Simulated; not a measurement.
**Ag+ + ClF (AgClF+): an exchange reaction of three atoms**

How does the energy of Ag+ + ClF (the system Ag + ClF), charge +1 change over two coordinates at once? A grid of runs gives the map.

The runs use an electronic-structure code; RKS BHLYP-D4/def2-TZVPD.

### Step 1. Reference: Ag+ by itself

input.yaml reads:

```yaml
crystal:
  periodic: [false, false, false]
  atoms:
    - { symbol: Ag, position_ang: [0.0, 0.0, 0.0] }
total_charge: 1
basis:
  gaussian: { orbitals: def2-TZVPD }
hamiltonian:
  xc: { name: BHLYP }
```

On the command line:

```console
> dft run input.yaml --threads 1 --pin off --max-ram 2560MiB --backend cpu --events-out ev --progress --plain --runs-dir out
```

Log:

```text
Warning: RAYON_NUM_THREADS=1 ignored (pool sized by the plan → 1); use --threads N
Engine: dft, aarch64-unknown-linux-gnu
Functional definition: BHLYP
  parameter a = 0.5
  exchange = (1 - a)*b88_x + a*exact_x
  correlation = lyp_c
439 factors; their error is unknown
mean field evaluation 1: about -3980.7663 eV, gradient 8.3e1 eV
mean field evaluation 2: about -3978.1875 eV, gradient 9.8e1 eV
mean field evaluation 4: about -3989.2752 eV, gradient 2.4e-1 eV
mean field evaluation 8: about -3989.3317 eV, gradient 1.3e-4 eV
mean field -3989.33167499 eV, -146.6052349898 hartree, gradient 2.1e-5 eV, S^2 0.000000; 0 other end points of the search recorded, 0 dependent functions left out
reference -3989.33174707 eV, -146.6052376388 hartree; 9, 9 occupied and 31, 31 virtual orbitals, 439 factors
Total energy: -3989.33174707 eV, -146.6052376388 hartree
```

Wall time 1.1 s (1 thread of Arm Neoverse V1, shared host); peak memory 0.076 GiB.

### Step 2. The part ClF alone

input.yaml reads:

```yaml
crystal:
  periodic: [false, false, false]
  atoms:
    - { symbol: Cl, position_ang: [0.0, 0.0, 0.0] }
    - { symbol: F, position_ang: [1.62, 0.0, 0.0] }
basis:
  gaussian: { orbitals: def2-TZVPD }
hamiltonian:
  xc: { name: BHLYP }
  dispersion: d4
output:
  forces: true
relax:
  f_tol: 0.003
  max_steps: 120
```

On the command line:

```console
> dft run input.yaml --threads 1 --pin off --max-ram 2560MiB --backend cpu --events-out ev --progress --plain --runs-dir out
```

Log, shortened:

```text
Warning: RAYON_NUM_THREADS=1 ignored (pool sized by the plan → 1); use --threads N
[...]
[... 1 set-up line as earlier in the session ...]
[...]
547 factors; their error is unknown
[...]
mean field -15237.74351128 eV, -559.9767455259 hartree, gradient 3.1e-5 eV, S^2 0.000000; 0 other end points of the search recorded, 0 dependent functions left out
[...]
reference -15237.74364849 eV, -559.9767505683 hartree; 13, 13 occupied and 73, 73 virtual orbitals, 547 factors
relax step   1: F+E_penalty+E_count = -15237.75799512 eV  Δ(F+E_penalty+E_count) = +0.000e0 eV  max|allowed force component| = 3.951e-1 eV/Å  Δτ_max = 0.0000 Å  (29 SCF iters, accepted)
[...]
relax step   4: F+E_penalty+E_count = -15237.76046512 eV  Δ(F+E_penalty+E_count) = +1.778e-7 eV  max|allowed force component| = 7.020e-3 eV/Å  Δτ_max = 0.0002 Å  (36 SCF iters, rejected (line search))
[...]
relax step   5: F+E_penalty+E_count = -15237.76046587 eV  Δ(F+E_penalty+E_count) = -5.692e-7 eV  max|allowed force component| = 8.938e-6 eV/Å  Δτ_max = 0.0001 Å  (35 SCF iters, accepted)
547 factors; their error is unknown
[...]
mean field -15237.74597749 eV, -559.9768361575 hartree, gradient 1.6e-5 eV, S^2 0.000000; 1 other end points of the search recorded, 0 dependent functions left out
[...]
reference -15237.74611478 eV, -559.9768412029 hartree; 13, 13 occupied and 73, 73 virtual orbitals, 547 factors
Total energy: -15237.76060316 eV, -559.9773736410 hartree
Atom 0 at     0.006185    -0.000000    -0.000000 Å, force    -0.000009     0.000000    -0.000000 eV/Å
Atom 1 at     1.613815     0.000000     0.000000 Å, force     0.000009    -0.000000     0.000000 eV/Å
Dipole moment:    -0.190234    -0.000000    -0.000000 e Å
```

It took 7.7 s on 1 thread of Arm Neoverse V1, shared host; peak memory 0.12 GiB.

Relaxation path:

| step | energy from step 1 (eV) | largest force component (eV/Å) |
| --- | --- | --- |
| 1 | 0.0000 | 0.3951 |
| 2 | -0.0016 | 0.2419 |
| 3 | -0.0025 | 0.0061 |
| 4 | -0.0025 | 0.0070 |
| 5 | -0.0025 | 0.0000 |

The bond:

| bond | before (Å) | after (Å) | change (Å) |
| --- | --- | --- | --- |
| Cl1–F2 | 1.620 | 1.608 | -0.012 |

### Step 3. Setting up the map

- distance Ag1–Cl2: 13 values from 1.976 to 4.376 Å
- distance Cl2–F3: 13 values from 1.296 to 3.696 Å

Nothing else is relaxed (the angle Ag1–Cl2–F3 is fixed at 90 degrees). Energies count from Ag with charge +1 far from the relaxed ClF (each part in its own basis). Points are written as (first, second).

Of the runs on the grid, 3 are shown in the steps below; the others differ only in the two coordinates.

### Step 4. Point (1.976 Å, 2.713 Å)

input.yaml reads:

```yaml
crystal:
  periodic: [false, false, false]
  atoms:
    - { symbol: Ag, position_ang: [-1.976, 0.0, 0.0] }
    - { symbol: Cl, position_ang: [0.0, 0.0, 0.0] }
    - { symbol: F, position_ang: [0.0, 2.713, 0.0] }
total_charge: 1
basis:
  gaussian: { orbitals: def2-TZVPD }
hamiltonian:
  xc: { name: BHLYP }
  dispersion: d4
output:
  forces: true
```

On the command line:

```console
> dft run input.yaml --threads 1 --pin off --max-ram 2560MiB --backend cpu --events-out ev --progress --plain --runs-dir out
```

Log, shortened:

```text
Warning: RAYON_NUM_THREADS=1 ignored (pool sized by the plan → 1); use --threads N
[...]
[... 1 set-up line as earlier in the session ...]
[...]
986 factors; their error is unknown
[...]
mean field -19221.78457866 eV, -706.3875542721 hartree, gradient 4.5e-5 eV, S^2 0.000000; 3 other end points of the search recorded, 0 dependent functions left out
[...]
reference -19221.78472354 eV, -706.3875595963 hartree; 22, 22 occupied and 104, 104 virtual orbitals, 986 factors
Total energy: -19221.86454471 eV, -706.3904929702 hartree
Atom 0 at    -1.976000     0.000000     0.000000 Å, force    -7.491500     0.243456     0.000000 eV/Å
Atom 1 at     0.000000     0.000000     0.000000 Å, force     7.668821     2.475116     0.000000 eV/Å
Atom 2 at     0.000000     2.713000     0.000000 Å, force    -0.177321    -2.718572    -0.000000 eV/Å
Dipole moment:    -0.541985    -0.535128    -0.000000 e Å
```

Run time: 11 s. Hardware: 1 thread of Arm Neoverse V1, shared host; peak memory 0.29 GiB.

That is 504 kJ/mol from the zero.

### Step 5. The run at (2.745 Å, 1.530 Å)

input.yaml reads:

```yaml
crystal:
  periodic: [false, false, false]
  atoms:
    - { symbol: Ag, position_ang: [-2.745, 0.0, 0.0] }
    - { symbol: Cl, position_ang: [0.0, 0.0, 0.0] }
    - { symbol: F, position_ang: [0.0, 1.53, 0.0] }
total_charge: 1
basis:
  gaussian: { orbitals: def2-TZVPD }
hamiltonian:
  xc: { name: BHLYP }
  dispersion: d4
output:
  forces: true
```

On the command line:

```console
> dft run input.yaml --threads 1 --pin off --max-ram 2560MiB --backend cpu --events-out ev --progress --plain --runs-dir out
```

Log, shortened:

```text
Warning: RAYON_NUM_THREADS=1 ignored (pool sized by the plan → 1); use --threads N
[...]
[... 1 set-up line as earlier in the session ...]
[...]
986 factors; their error is unknown
[...]
mean field -19227.44460888 eV, -706.5955565462 hartree, gradient 2.7e-5 eV, S^2 0.000000; 0 other end points of the search recorded, 0 dependent functions left out
[...]
reference -19227.44475312 eV, -706.5955618470 hartree; 22, 22 occupied and 104, 104 virtual orbitals, 986 factors
Total energy: -19227.52848514 eV, -706.5986389421 hartree
Atom 0 at    -2.745000     0.000000     0.000000 Å, force     0.154601    -0.078508     0.000000 eV/Å
Atom 1 at     0.000000     0.000000     0.000000 Å, force    -0.295456    -2.716353    -0.000000 eV/Å
Atom 2 at     0.000000     1.530000     0.000000 Å, force     0.140854     2.794861    -0.000000 eV/Å
Dipole moment:    -0.549929    -0.256607     0.000000 e Å
```

It took 4.5 s on 1 thread of Arm Neoverse V1, shared host; peak memory 0.23 GiB.

On the map this point reads −42 kJ/mol.

### Step 6. Point (3.870 Å, 3.190 Å)

input.yaml reads:

```yaml
crystal:
  periodic: [false, false, false]
  atoms:
    - { symbol: Ag, position_ang: [-3.87, 0.0, 0.0] }
    - { symbol: Cl, position_ang: [0.0, 0.0, 0.0] }
    - { symbol: F, position_ang: [0.0, 3.19, 0.0] }
total_charge: 1
basis:
  gaussian: { orbitals: def2-TZVPD }
hamiltonian:
  xc: { name: BHLYP }
  dispersion: d4
output:
  forces: true
```

On the command line:

```console
> dft run input.yaml --threads 1 --pin off --max-ram 2560MiB --backend cpu --events-out ev --progress --plain --runs-dir out
```

Log, shortened:

```text
Warning: RAYON_NUM_THREADS=1 ignored (pool sized by the plan → 1); use --threads N
[...]
[... 1 set-up line as earlier in the session ...]
[...]
986 factors; their error is unknown
[...]
mean field -19221.68571287 eV, -706.3839210214 hartree, gradient 1.8e-5 eV, S^2 0.000000; 6 other end points of the search recorded, 0 dependent functions left out
[...]
reference -19221.68589456 eV, -706.3839276985 hartree; 22, 22 occupied and 104, 104 virtual orbitals, 986 factors
Total energy: -19221.73589226 eV, -706.3857650800 hartree
Atom 0 at    -3.870000     0.000000     0.000000 Å, force     0.150404     0.066892    -0.000000 eV/Å
Atom 1 at     0.000000     0.000000     0.000000 Å, force    -0.069253     1.654202    -0.000000 eV/Å
Atom 2 at     0.000000     3.190000     0.000000 Å, force    -0.081151    -1.721094     0.000000 eV/Å
Dipole moment:    -1.184262    -0.823323     0.000000 e Å
```

It took 21 s on 1 thread of Arm Neoverse V1, shared host; peak memory 0.28 GiB.

On the map this point reads 517 kJ/mol.

### Step 7. The map

100 points were computed, and 69 have no value (skipped by design, atoms too close, or no result). Energies in kJ/mol, from Ag with charge +1 far from the relaxed ClF (each part in its own basis):

| distance Cl2–F3 (Å) ↓, distance Ag1–Cl2 (Å) → | 1.976 | 2.071 | 2.210 | 2.372 | 2.551 | 2.745 | 2.951 | 3.167 | 3.393 | 3.627 | 3.870 | 4.119 | 4.376 |
| --- | --- | --- | --- | --- | --- | --- | --- | --- | --- | --- | --- | --- | --- |
| 3.696 | 654 | – | 561 | 544 | 542 | – | 554 | – | 569 | 575 | 580 | 583 | 585 |
| 3.439 | 631 | – | 537 | – | 516 | – | 527 | – | 542 | – | – | – | – |
| 3.190 | 600 | – | 505 | 486 | 482 | 486 | 492 | – | 507 | 513 | 517 | 520 | 522 |
| 2.947 | – | – | 462 | – | 437 | – | 446 | – | 460 | – | – | – | – |
| 2.713 | 504 | – | 406 | 384 | 378 | – | 386 | 393 | 400 | – | 410 | 413 | 415 |
| 2.487 | 437 | – | 335 | – | – | – | – | – | 325 | – | – | – | – |
| 2.271 | 357 | 299 | 251 | 225 | 217 | 217 | 222 | 229 | 236 | 242 | 247 | 250 | 253 |
| 2.065 | 270 | – | 157 | – | 119 | – | – | – | – | – | – | – | 156 |
| 1.871 | 187 | – | 68 | 38 | 27 | 26 | 31 | 39 | 46 | – | 58 | 62 | 64 |
| 1.692 | 132 | – | 6 | – | – | – | −34 | – | −18 | – | – | – | 2 |
| 1.530 | 138 | 67 | 6 | – | −42 | −42 | −37 | −28 | −20 | – | −6 | – | 2 |
| 1.391 | 241 | – | – | – | – | – | 59 | – | – | – | 93 | – | 102 |
| 1.296 | 412 | – | 271 | 234 | 220 | 220 | 226 | – | 246 | 255 | 263 | – | 273 |

### Step 8. What came out

| quantity | value |
| --- | --- |
| lowest point | (2.745 Å, 1.530 Å), −42 kJ/mol |
| highest computed point (blank points may lie higher) | (1.976 Å, 3.696 Å), 696 kJ/mol above the lowest |
| time for the whole task | 19 min on 1 thread, shared host |

**Reading.** The lowest computed point is at (2.745 Å, 1.530 Å), −42 kJ/mol from Ag with charge +1 far from the relaxed ClF (each part in its own basis). The highest computed point, (1.976 Å, 3.696 Å), lies 696 kJ/mol above the lowest. The orbitals are restricted to closed shells, so where a bond is pulled apart the energies can lie electronvolts too high.
